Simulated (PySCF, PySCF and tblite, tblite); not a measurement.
# C₅H₉O₂S−: a path driven as pyramidal inversion, and NMR exchange, part 2 of 2

PySCF and tblite. Atoms count from 0. Earlier steps stand in the parts before.

## (8) Shieldings, saddle of leg 1: PBE0/pcSseg-1

The job: settings as JSON, then the geometry in Å.

```
{"job": {"kind": "nmr", "xc": "PBE0", "basis": "pcSseg-1", "pop": false}, "charge": -1, "multiplicity": 1}
C      2.323501    -1.202422    -0.218824
S      1.818763    -0.040262     0.852647
O      2.200075    -0.344314     2.236416
O      2.073712     1.335949     0.400003
C      0.012363    -0.268799     0.877373
C     -0.893432     0.213970     0.034221
C     -2.321050    -0.276655     0.001056
C     -0.567264     1.277453    -0.970400
H      2.457433    -0.928133    -1.239464
H      2.653026    -2.138811     0.166534
H     -0.242183    -1.056480     1.572288
H     -2.560650    -0.682547    -0.984565
H     -2.484271    -1.053736     0.744972
H     -3.014378     0.544452     0.197421
H      0.439883     1.638826    -0.782693
H     -0.620549     0.874326    -1.984772
H     -1.274979     2.107184    -0.902213
```

The program printed:

```text
coarse grid: 14808 points
cycle   1  E = -743.5696867592  dE =  1.620e+00  |g| = 1.171e+00  |ddm| = 3.981e+00
cycle   2  E = -743.1833758017  dE =  3.863e-01  |g| = 1.877e+00  |ddm| = 3.420e+00
cycle   3  E = -743.8232696005  dE = -6.399e-01  |g| = 2.663e-01  |ddm| = 2.498e+00
cycle   4  E = -743.8400727132  dE = -1.680e-02  |g| = 5.672e-02  |ddm| = 3.561e-01
cycle   5  E = -743.8405713027  dE = -4.986e-04  |g| = 3.474e-02  |ddm| = 8.000e-02
cycle   6  E = -743.8408848911  dE = -3.136e-04  |g| = 5.152e-03  |ddm| = 3.933e-02
cycle   7  E = -743.8408906505  dE = -5.759e-06  |g| = 2.336e-03  |ddm| = 7.813e-03
final grid: 138552 points
cycle   8  E = -743.9126742462  dE = -2.347e-05  |g| = 1.382e-02  |ddm| = 3.240e-02
cycle   9  E = -743.9126181259  dE =  5.612e-05  |g| = 2.127e-02  |ddm| = 3.865e-02
cycle  10  E = -743.9127151447  dE = -9.702e-05  |g| = 2.581e-03  |ddm| = 2.554e-02
cycle  11  E = -743.9127163735  dE = -1.229e-06  |g| = 2.970e-04  |ddm| = 2.308e-03
cycle  12  E = -743.9127163874  dE = -1.382e-08  |g| = 1.985e-04  |ddm| = 5.215e-04
cycle  13  E = -743.9127163958  dE = -8.459e-09  |g| = 3.972e-05  |ddm| = 1.979e-04
cycle  14  E = -743.9127163962  dE = -3.481e-10  |g| = 1.054e-05  |ddm| = 5.592e-05
converged SCF energy = -743.9127163962

GIAO shielding tensors (ppm)
atom      isotropic    diamagn.    paramagn.     s11        s22        s33       span
  0 C      155.120     257.392    -102.272    120.423    130.683    214.254     93.831
  1 S      180.293    1049.572    -869.279     72.706    218.880    249.293    176.587
  2 O      124.091     400.065    -275.974     76.337    114.309    181.627    105.290
  3 O      123.683     404.823    -281.140     95.449    118.038    157.562     62.113
  4 C       29.544     261.960    -232.416    -70.895     65.346     94.180    165.075
  5 C       71.286     262.397    -191.111    -21.657     74.054    161.462    183.119
  6 C      157.809     248.201     -90.393    137.104    148.409    187.914     50.811
  7 C      170.255     249.708     -79.453    150.627    174.049    186.088     35.461
  8 H       30.599      33.367      -2.768     26.433     28.730     36.635     10.202
  9 H       30.440      31.356      -0.916     26.935     27.408     36.977     10.042
 10 H       25.408      36.428     -11.020     21.001     25.226     29.995      8.994
 11 H       30.277      30.882      -0.605     27.208     28.268     35.354      8.146
 12 H       30.383      31.854      -1.471     26.680     29.215     35.255      8.575
 13 H       30.253      30.264      -0.011     26.822     28.272     35.666      8.844
 14 H       26.351      32.152      -5.801     18.565     25.032     35.457     16.892
 15 H       31.146      32.119      -0.973     28.280     28.538     36.619      8.338
 16 H       31.132      31.401      -0.269     27.391     29.085     36.920      9.529
```

Run time: 60 s. Hardware: 1 thread of Intel Xeon Platinum 8488C, shared host; peak memory 0.79 GiB.

In short: HOMO -0.37 eV, LUMO 4.34 eV.

The fields below are evaluated on a grid from the run's orbitals.

Frontier orbitals at PBE0/pcSseg-1, with the share of their density that lies nearest to each atom:

| orbital | energy (eV) | lies on |
| --- | --- | --- |
| HOMO | -0.37 | C0 53 %; H8, H9 about 9 % each; C5 8 % |
| LUMO | 4.34 | C4, C5 about 28 % each; H10, H13 about 6 % each |

ELF in a plane through or near 6 of the atoms.

Values, 10 rows by 14 columns:
```
0.00 0.00 0.00 0.00 0.00 0.00 0.00 0.00 0.00 0.00 0.00 0.00 0.00 0.00
0.00 0.00 0.00 0.00 0.00 0.00 0.00 0.01 0.01 0.02 0.00 0.00 0.00 0.00
0.00 0.00 0.00 0.01 0.26 0.27 0.10 0.90 0.21 0.91 0.61 0.00 0.00 0.00
0.00 0.00 0.00 0.13 0.80 0.85 0.14 0.99 0.64 1.00 0.92 0.00 0.00 0.00
0.00 0.00 0.05 0.13 0.58 0.70 0.04 0.14 0.73 0.21 0.02 0.05 0.00 0.00
0.00 0.00 0.03 0.21 0.16 0.25 0.76 0.80 0.52 0.46 0.98 0.99 0.29 0.00
0.00 0.00 0.11 0.51 0.59 0.20 0.70 0.64 0.17 0.37 0.81 0.92 0.13 0.00
0.00 0.00 0.02 0.25 0.31 0.01 0.99 0.98 0.02 0.90 0.42 0.02 0.00 0.00
0.00 0.00 0.00 0.00 0.00 0.00 0.40 0.26 0.00 0.24 0.08 0.00 0.00 0.00
0.00 0.00 0.00 0.00 0.00 0.00 0.00 0.00 0.00 0.00 0.00 0.00 0.00 0.00
```
The map spans 11.3 Å across and 9.1 Å up, centred on the molecule. Atoms in the plane (x, y in Å): S1 (-1.9, -0.1), C4 (-0.2, -0.7), H10 (-0.3, -1.8), H13 (3.0, -0.6), H14 (0.1, 1.8), H16 (1.8, 1.8).

log10 of the density (e/Å³) in the same plane.

Ten even steps from '0' (-4.0) to '9' (1.6):
```
0000000000000000000000000000
0000000000000000000000000000
0000000001111222222210000000
0000000223323333333321000000
0000002344444555555432100000
0000123455555666666543110000
0001234567765677777643210000
0002334577765566766543211000
0012345677765556665443321000
0012345678766666765555432100
0013445679777777766666543100
0012445677677977666676543100
0012445666667776556666543100
0002345555567765455554432100
0001234444456665445543321000
0000122333344544344433210000
0000001111223332223322100000
0000000000112221111111000000
0000000000000000000000000000
0000000000000000000000000000
```
The map spans 11.3 Å across and 9.1 Å up, centred on the molecule. Atoms in the plane (x, y in Å): S1 (-1.9, -0.1), C4 (-0.2, -0.7), H10 (-0.3, -1.8), H13 (3.0, -0.6), H14 (0.1, 1.8), H16 (1.8, 1.8).

On the surface of density 0.002 e/bohr³ the electrostatic potential runs from -5.83 V near O2 to -2.20 V near H13.

## (9) Shieldings, end: PBE0/pcSseg-1

The job: settings as JSON, then the geometry in Å.

```
{"job": {"kind": "nmr", "xc": "PBE0", "basis": "pcSseg-1", "pop": false}, "charge": -1, "multiplicity": 1}
C      2.553488    -1.022330    -0.278617
S      1.819509    -0.039347     0.903952
O      2.221926    -0.458642     2.247940
O      2.046386     1.382172     0.616080
C     -0.001986    -0.287195     0.931676
C     -0.869411     0.176998     0.044806
C     -2.313574    -0.261845    -0.001072
C     -0.472393     1.175359    -1.000890
H      2.130702    -0.726380    -1.238428
H      2.272241    -2.048668    -0.042901
H     -0.275886    -1.029082     1.667054
H     -2.547144    -0.692194    -0.977204
H     -2.520529    -1.005254     0.766105
H     -2.977149     0.591462     0.152378
H      0.509908     1.570404    -0.754295
H     -0.430969     0.701001    -1.984409
H     -1.195075     1.991966    -1.052289
```

The program printed:

```text
coarse grid: 14808 points
cycle   1  E = -743.5600021574  dE =  1.573e+00  |g| = 1.185e+00  |ddm| = 3.929e+00
cycle   2  E = -743.0773151087  dE =  4.827e-01  |g| = 1.998e+00  |ddm| = 3.720e+00
cycle   3  E = -743.8219383430  dE = -7.446e-01  |g| = 2.629e-01  |ddm| = 2.799e+00
cycle   4  E = -743.8388729587  dE = -1.693e-02  |g| = 5.961e-02  |ddm| = 3.816e-01
cycle   5  E = -743.8395836311  dE = -7.107e-04  |g| = 2.846e-02  |ddm| = 6.953e-02
cycle   6  E = -743.8397751284  dE = -1.915e-04  |g| = 6.284e-03  |ddm| = 3.006e-02
cycle   7  E = -743.8397840054  dE = -8.877e-06  |g| = 2.283e-03  |ddm| = 8.305e-03
final grid: 138552 points
cycle   8  E = -743.9121623959  dE = -2.592e-05  |g| = 1.315e-02  |ddm| = 3.214e-02
cycle   9  E = -743.9121156667  dE =  4.673e-05  |g| = 1.973e-02  |ddm| = 3.659e-02
cycle  10  E = -743.9121998374  dE = -8.417e-05  |g| = 2.477e-03  |ddm| = 2.397e-02
cycle  11  E = -743.9122009777  dE = -1.140e-06  |g| = 2.514e-04  |ddm| = 2.241e-03
cycle  12  E = -743.9122009866  dE = -8.914e-09  |g| = 1.862e-04  |ddm| = 4.722e-04
cycle  13  E = -743.9122009933  dE = -6.671e-09  |g| = 4.038e-05  |ddm| = 1.944e-04
cycle  14  E = -743.9122009936  dE = -3.083e-10  |g| = 1.204e-05  |ddm| = 4.959e-05
converged SCF energy = -743.9122009936

GIAO shielding tensors (ppm)
atom      isotropic    diamagn.    paramagn.     s11        s22        s33       span
  0 C      142.071     263.580    -121.509     97.778    130.689    197.747     99.969
  1 S      156.451    1049.711    -893.260     49.595    180.456    239.303    189.708
  2 O      124.841     399.094    -274.252     76.936    114.546    183.042    106.106
  3 O      130.266     403.663    -273.397     91.939    127.347    171.511     79.572
  4 C       28.236     261.675    -233.439    -67.559     60.704     91.562    159.121
  5 C       59.692     262.745    -203.053    -43.752     60.983    161.844    205.596
  6 C      158.272     248.258     -89.986    137.832    149.068    187.916     50.084
  7 C      169.650     250.045     -80.395    150.715    172.265    185.971     35.256
  8 H       30.708      35.206      -4.498     26.581     30.275     35.268      8.687
  9 H       30.619      33.626      -3.007     27.664     28.146     36.046      8.382
 10 H       25.254      36.482     -11.227     21.194     24.956     29.612      8.419
 11 H       30.253      30.801      -0.548     27.029     28.417     35.312      8.283
 12 H       30.366      31.718      -1.352     26.649     29.160     35.289      8.639
 13 H       30.200      30.173       0.027     26.795     28.279     35.527      8.732
 14 H       26.431      31.883      -5.452     18.975     25.092     35.226     16.252
 15 H       30.976      32.102      -1.126     27.982     28.534     36.413      8.432
 16 H       31.117      31.460      -0.343     27.360     29.355     36.637      9.276
```

Wall time 52 s (1 thread of Intel Xeon Platinum 8488C, shared host); peak memory 0.81 GiB.

Key values: HOMO -0.76 eV, LUMO 3.88 eV.

## (10) Barriers, rates and exchange

The job: settings as JSON, then the geometry in Å.

```
{"job": {"smiles": "[CH2-]S(=O)(=O)C=C(C)C", "charge": -1, "mult": 1, "motion": "inversion", "what": "anion", "atoms": [0], "drives": [{"terms": [["t", [9, 1, 8, 0], 0.3333333333333333], ["t", [1, 8, 9, 0], 0.3333333333333333], ["t", [8, 9, 1, 0], 0.3333333333333333]], "neg": true, "n": 8}], "study": "path", "level": {"kind": "nmr", "xc": "PBE0", "basis": "pcSseg-1"}, "fields": [250, 300, 800], "first": 0, "seed": 72, "kind": "path"}, "charge": -1, "multiplicity": 1}
C      2.097999    -0.719398    -0.728262
S      1.726732    -0.161351     0.860979
O      2.206530    -0.972122     1.997821
O      1.945120     1.284089     1.002948
C     -0.077667    -0.367029     0.989628
C     -0.921411     0.121254     0.094765
C     -2.415593    -0.056363     0.184751
C     -0.401266     0.871954    -1.085836
H      2.958839    -0.149475    -1.073263
H      2.363346    -1.772335    -0.629229
H     -0.392148    -0.926305     1.856845
H     -2.783519    -0.595025    -0.690236
H     -2.691607    -0.612651     1.078556
H     -2.910335     0.916035     0.210709
H     -0.082398     1.869090    -0.788368
H      0.512690     0.334534    -1.410702
H     -1.142310     0.947128    -1.881017
```

The program printed:

```text
stationary points (kcal/mol above the start)
  n  kind          group   xTB      DFT    lowest mode
  0  minimum      C1       0.00     0.00      62.3
  1  saddle       C1       3.21    -2.17    -578.3
  2  minimum      C1      -2.38    -1.97      47.3

GFN2-xTB energies: T/K, barrier G, reaction G (kcal/mol), k forward, k back (1/s)
 150.00     2.90    -2.05   1.86e+08   1.92e+05
 200.00     2.87    -2.07   3.02e+09   1.63e+07
 250.00     2.85    -2.10   1.67e+10   2.46e+08
 298.15     2.84    -2.12   5.16e+10   1.45e+09
 350.00     2.83    -2.14   1.24e+11   5.77e+09
 400.00     2.83    -2.15   2.36e+11   1.57e+10
 500.00     2.86    -2.18   5.87e+11   6.53e+10

PBE0/pcSseg-1 + D3(BJ) energies: T/K, barrier G, reaction G (kcal/mol), k forward, k back (1/s)
 150.00    -2.48    -1.64    1.3e+16   5.23e+13
 200.00    -2.51    -1.67    2.3e+15   3.47e+13
 250.00    -2.53    -1.69   8.49e+14   2.83e+13
 298.15    -2.54    -1.71   4.55e+14   2.54e+13
 350.00    -2.55    -1.73   2.86e+14   2.38e+13
 400.00    -2.55    -1.75   2.06e+14   2.29e+13
 500.00    -2.53    -1.78   1.32e+14   2.22e+13
```

Barriers by level (kcal/mol; entropies in cal/(mol K)). Zero-point and thermal terms come from xTB in every row. ΔG‡ leaves symmetry out; the rate counts one path; effective ΔG‡, where given, is the barrier that would give that rate by Eyring's equation alone:

| level | ΔE‡ | with zero-point | ΔH‡ | ΔS‡ | ΔG‡ (298 K) | ΔE of reaction | k at 298 K (1/s) | effective ΔG‡ |
| --- | --- | --- | --- | --- | --- | --- | --- | --- |
| GFN2-xTB | 3.21 | 2.98 | 2.98 | 0.5 | 2.84 | -2.37 | 5.2e+10 | 2.84 |
| PBE0/pcSseg-1 + D3(BJ) | -2.17 | -2.41 | -2.41 | 0.5 | -2.54 | -1.97 | – | – |

Where the barrier is not positive, the rates in the log have no meaning.

## (11) Nudged elastic band

The job: settings as JSON, then the geometry in Å.

```
{"job": {"spring": 0.001, "climb": false, "steps": 60, "xc": "GFN2-xTB", "basis": "xTB", "kind": "neb"}, "charge": -1, "multiplicity": 1}
C      2.097999    -0.719398    -0.728262
S      1.726732    -0.161351     0.860979
O      2.206530    -0.972122     1.997821
O      1.945120     1.284089     1.002948
C     -0.077667    -0.367029     0.989628
C     -0.921411     0.121254     0.094765
C     -2.415593    -0.056363     0.184751
C     -0.401266     0.871954    -1.085836
H      2.958839    -0.149475    -1.073263
H      2.363346    -1.772335    -0.629229
H     -0.392148    -0.926305     1.856845
H     -2.783519    -0.595025    -0.690236
H     -2.691607    -0.612651     1.078556
H     -2.910335     0.916035     0.210709
H     -0.082398     1.869090    -0.788368
H      0.512690     0.334534    -1.410702
H     -1.142310     0.947128    -1.881017
```

The program printed:

```text
image   E - E0 / eV
  0       0.0000
  1       0.1848
  2      -0.0035
  3      -0.0302
  4      -0.0581
  5      -0.0947
  6      -0.1030
```

This input is unsound on purpose: springs far too weak.

The highest point is number 1, 4.3 kcal/mol above the first.

## (12) Outcome

This closing draws on all 2 parts.

| quantity | value |
| --- | --- |
| barrier (GFN2-xTB) | ΔE‡ 3.2 kcal/mol |
| xTB's saddle at PBE0/pcSseg-1 + D3(BJ) | -2.2 kcal/mol from the start, -2.4 with zero-point energy |

In words: On the xTB geometries PBE0/pcSseg-1 + D3(BJ) finds no proper saddle: the saddle lies below the start, so these points are not stationary on its surface, or the level is too crude. No rate or coalescence follows from it. It was not proven that each saddle links the two ends.
